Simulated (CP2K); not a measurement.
# CaCl (calcium monochloride) at UBLYP-D3(BJ)/DZVP-MOLOPT-SR-GTH (core potential)

What is the energy change on altering one bond length of CaCl (calcium monochloride) at UBLYP-D3(BJ)/DZVP-MOLOPT-SR-GTH (core potential)? 

Program for the calculation: CP2K 2026.2.

1 further run of the same task is left out (set aside as unsound or not needed).

**1. The structure to begin with**

The species is CaCl (2 atoms), meant as a doublet with charge 0. As SMILES, `[Cl][Ca]`. The coordinates come from a PBE0-D4/def2-TZVP relaxation.

Bond lengths: Cl1–Ca2 2.430 Å.

**2. The energy at UBLYP-D3(BJ)/DZVP-MOLOPT-SR-GTH (core potential)**

Contents of qs.inp:

```
&GLOBAL
 PROJECT qs
 RUN_TYPE ENERGY
 PRINT_LEVEL MEDIUM
&END GLOBAL

&FORCE_EVAL
 METHOD QS
 &DFT
  BASIS_SET_FILE_NAME BASIS_MOLOPT
  POTENTIAL_FILE_NAME GTH_POTENTIALS
  MULTIPLICITY 2
  SPIN_POLARIZED T
  &QS
   METHOD GPW
   EPS_DEFAULT 1.0E-10
  &END QS
  &MGRID
   CUTOFF 400
   REL_CUTOFF 50
   NGRIDS 4
  &END MGRID
  ! cluster boundary conditions
  &POISSON
   PERIODIC NONE
   POISSON_SOLVER MULTIPOLE
  &END POISSON
  &SCF
   SCF_GUESS ATOMIC
   EPS_SCF 1.0E-06
   MAX_SCF 30
   &OT
    MINIMIZER CG
    PRECONDITIONER FULL_ALL
   &END OT
   &OUTER_SCF
    EPS_SCF 1.0E-06
    MAX_SCF 5
   &END OUTER_SCF
  &END SCF
  ! functional
  &XC
   &XC_FUNCTIONAL BLYP
   &END XC_FUNCTIONAL
   &VDW_POTENTIAL
    POTENTIAL_TYPE PAIR_POTENTIAL
    &PAIR_POTENTIAL
     TYPE DFTD3(BJ)
     PARAMETER_FILE_NAME dftd3.dat
     REFERENCE_FUNCTIONAL BLYP
     R_CUTOFF 15
    &END PAIR_POTENTIAL
   &END VDW_POTENTIAL
  &END XC
  ! extra output
  &PRINT
   &MOMENTS
    PERIODIC F
    REFERENCE COM
    MAX_MOMENT 1
   &END MOMENTS
   &MO_CUBES
    NLUMO 5
    NHOMO -1
    WRITE_CUBE F
   &END MO_CUBES
   &HIRSHFELD OFF
   &END HIRSHFELD
  &END PRINT
 &END DFT
 &SUBSYS
  ! box in angstrom
  &CELL
   ABC 9.4 9.4 11.8
   PERIODIC NONE
  &END CELL
  &COORD
   Cl     0.000000     0.000000    -0.032760
   Ca     0.000000     0.000000     2.397140
  &END COORD
  &TOPOLOGY
   &CENTER_COORDINATES
   &END CENTER_COORDINATES
  &END TOPOLOGY
  &KIND Cl
   BASIS_SET DZVP-MOLOPT-SR-GTH-q7
   POTENTIAL GTH-BLYP-q7
  &END KIND
  &KIND Ca
   BASIS_SET DZVP-MOLOPT-SR-GTH-q10
   POTENTIAL GTH-BLYP-q10
  &END KIND
 &END SUBSYS
&END FORCE_EVAL
```

Command:

```
$ OMP_NUM_THREADS=1 cp2k.psmp qs.inp > qs.out
```

Standard output, shortened:

```text
CP2K| version string:                                       CP2K version 2026.2
[...]
 GLOBAL| Method name                                                        CP2K
[...]
 GLOBAL| Run type                                                         ENERGY
[...]
 DFT| Spin unrestricted (spin-polarized) Kohn-Sham calculation               UKS
 DFT| Multiplicity                                                             2
[...]
 DFT| Charge                                                                   0
[...]
 FUNCTIONAL| BECKE88:
 FUNCTIONAL| LYP:
[...]
 QS| Method:                                                                 GPW
[...]
 QS| Density cutoff [a.u.]:                                                200.0
[...]
 QS| Relative density cutoff [a.u.]:                                        25.0
[...]
                             - Atoms:                                          2
[...]
                             - Spherical basis functions:                     27
[...]
 Number of electrons:                                                          9
[...]
     1 OT CG       0.15E+00    1.9     0.16838259       -50.6153458180 -5.06E+01
[...]
    24 OT CG       0.35E+00    2.0     0.00000067       -51.6414567824 -8.61E-11
  *** SCF run converged in    24 steps ***
[...]
  Overlap energy of the core charge distribution:               0.00000000000001
  Self energy of the core charge distribution:               -106.04576568810391
  Core Hamiltonian energy:                                     24.70166984793385
  Hartree energy:                                              37.65710376894106
  Exchange-correlation energy:                                 -7.95010289069098
  Dispersion energy:                                           -0.00436182051945
  Total energy:                                               -51.64145678243942
[...]
                     Mulliken Population Analysis
 #  Atom  Element  Kind  Atomic population (alpha,beta) Net charge  Spin moment
       1     Cl       1         3.721633     3.713660    -0.435293     0.007972
       2     Ca       2         5.278367     4.286340     0.435293     0.992028
 # Total charge and spin        9.000000     8.000000     0.000000     1.000000
[...]
  Dipole moment [Debye]
    X=  0.5317426E-05 Y=  0.1182700E-04 Z=  0.4351932E+01  Total=      4.3519317
[...]
 HOMO - LUMO gap [eV] :    3.699926
 ENERGY| Total FORCE_EVAL ( QS ) energy [hartree]            -51.641456782439420
[...]
```

Run time: 75 s. Hardware: 1 thread of Arm Neoverse V1, shared host; peak memory 1.1 GiB.

**3. The distorted shape**

Contents of qs.inp:

```
&GLOBAL
   PROJECT_NAME qs
   RUN_TYPE ENERGY
   PRINT_LEVEL MEDIUM
&END GLOBAL
&FORCE_EVAL
   METHOD Quickstep
   &DFT
      BASIS_SET_FILE_NAME BASIS_MOLOPT
      POTENTIAL_FILE_NAME GTH_POTENTIALS
      CHARGE 0
      MULTIPLICITY 2
      LSD T
      &QS
         METHOD GPW
         EPS_DEFAULT 1.0E-10
      &END QS
      &MGRID
         CUTOFF 400
         REL_CUTOFF 50
         NGRIDS 4
      &END MGRID
      &POISSON
         PERIODIC NONE
         POISSON_SOLVER MULTIPOLE
      &END POISSON
      &SCF
         SCF_GUESS ATOMIC
         EPS_SCF 1.0E-06
         MAX_SCF 40
         &OT ON
            MINIMIZER DIIS
            PRECONDITIONER FULL_ALL
         &END OT
         &OUTER_SCF
            EPS_SCF 1.0E-06
            MAX_SCF 8
         &END OUTER_SCF
      &END SCF
      &XC
         &XC_FUNCTIONAL BLYP
         &END XC_FUNCTIONAL
         &VDW_POTENTIAL
            POTENTIAL_TYPE PAIR_POTENTIAL
            &PAIR_POTENTIAL
               TYPE DFTD3(BJ)
               PARAMETER_FILE_NAME dftd3.dat
               REFERENCE_FUNCTIONAL BLYP
               R_CUTOFF 15
            &END PAIR_POTENTIAL
         &END VDW_POTENTIAL
      &END XC
      # extra output
      &PRINT
         &MOMENTS
            PERIODIC F
            REFERENCE COM
            MAX_MOMENT 1
         &END MOMENTS
         &MO_CUBES
            NLUMO 1
            NHOMO -1
            WRITE_CUBE F
         &END MO_CUBES
         &HIRSHFELD OFF
         &END HIRSHFELD
      &END PRINT
   &END DFT
   &SUBSYS
      &CELL
         ABC [angstrom] 9.4 9.4 13
         PERIODIC NONE
      &END CELL
      &COORD
         Cl     0.000000     0.000000    -1.247660
         Ca     0.000000     0.000000     2.397140
      &END COORD
      &TOPOLOGY
         &CENTER_COORDINATES
         &END CENTER_COORDINATES
      &END TOPOLOGY
      &KIND Cl
         BASIS_SET DZVP-MOLOPT-SR-GTH-q7
         POTENTIAL GTH-BLYP-q7
      &END KIND
      &KIND Ca
         BASIS_SET DZVP-MOLOPT-SR-GTH-q10
         POTENTIAL GTH-BLYP-q10
      &END KIND
   &END SUBSYS
&END FORCE_EVAL
```

Command:

```
$ OMP_NUM_THREADS=1 cp2k.psmp -i qs.inp -o qs.out
```

Standard output, shortened:

```text
CP2K| version string:                                       CP2K version 2026.2
[...]
 GLOBAL| Method name                                                        CP2K
[...]
 GLOBAL| Run type                                                         ENERGY
[...]
 DFT| Spin unrestricted (spin-polarized) Kohn-Sham calculation               UKS
 DFT| Multiplicity                                                             2
[...]
 DFT| Charge                                                                   0
[...]
 FUNCTIONAL| BECKE88:
 FUNCTIONAL| LYP:
[...]
 QS| Method:                                                                 GPW
[...]
 QS| Density cutoff [a.u.]:                                                200.0
[...]
 QS| Relative density cutoff [a.u.]:                                        25.0
[...]
                             - Atoms:                                          2
[...]
                             - Spherical basis functions:                     27
[...]
 Number of electrons:                                                          9
[...]
     1 OT DIIS     0.15E+00    2.2     0.18016768       -50.5791436575 -5.06E+01
[...]
     7 OT DIIS     0.15E+00    2.4     0.00000049       -51.5749400365 -3.16E-10
  *** SCF run converged in     7 steps ***
[...]
  Overlap energy of the core charge distribution:               0.00000000000000
  Self energy of the core charge distribution:               -106.04576568810391
  Core Hamiltonian energy:                                     24.41274808126491
  Hartree energy:                                              37.92099554903892
  Exchange-correlation energy:                                 -7.85874027022321
  Dispersion energy:                                           -0.00417770846846
  Total energy:                                               -51.57494003649176
[...]
                     Mulliken Population Analysis
 #  Atom  Element  Kind  Atomic population (alpha,beta) Net charge  Spin moment
       1     Cl       1         3.843524     3.702609    -0.546133     0.140915
       2     Ca       2         5.156476     4.297391     0.546133     0.859085
 # Total charge and spin        9.000000     8.000000     0.000000     1.000000
[...]
  Dipole moment [Debye]
    X=  0.3641718E-05 Y=  0.2263493E-05 Z=  0.9353408E+01  Total=      9.3534080
[...]
 HOMO - LUMO gap [eV] :    0.601871
 ENERGY| Total FORCE_EVAL ( QS ) energy [hartree]            -51.574940036491761
[...]
```

Wall time 1.9 min (1 thread of Arm Neoverse V1, shared host); peak memory 1.2 GiB.

**4. Outcome**

At UBLYP-D3(BJ)/DZVP-MOLOPT-SR-GTH (core potential):

```
                                                           quantity          value
                                          first shape: total energy   -51.64146 Eh
                                         first shape: dipole moment         4.35 D
                    first shape: HOMO energy (highest over α and β)       -3.36 eV
                     first shape: LUMO energy (lowest over α and β)       -2.52 eV
                                     first shape: dispersion energy  -11.45 kJ/mol
                                                  first shape: ⟨S²⟩          0.750
                                      distorted shape: total energy   -51.57494 Eh
                                     distorted shape: dipole moment         9.35 D
                distorted shape: HOMO energy (highest over α and β)       -4.39 eV
                 distorted shape: LUMO energy (lowest over α and β)       -3.79 eV
                                 distorted shape: dispersion energy  -10.97 kJ/mol
                                              distorted shape: ⟨S²⟩          0.751
energy change with the Cl1–Ca2 bond stretched from 2.430 to 3.645 Å       1.810 eV
```

**Reading.** With the Cl1–Ca2 bond stretched from 2.430 to 3.645 Å the energy rises by 1.81 eV (42 kcal/mol). The first shape isn't relaxed at this level, so the change isn't measured from a minimum.
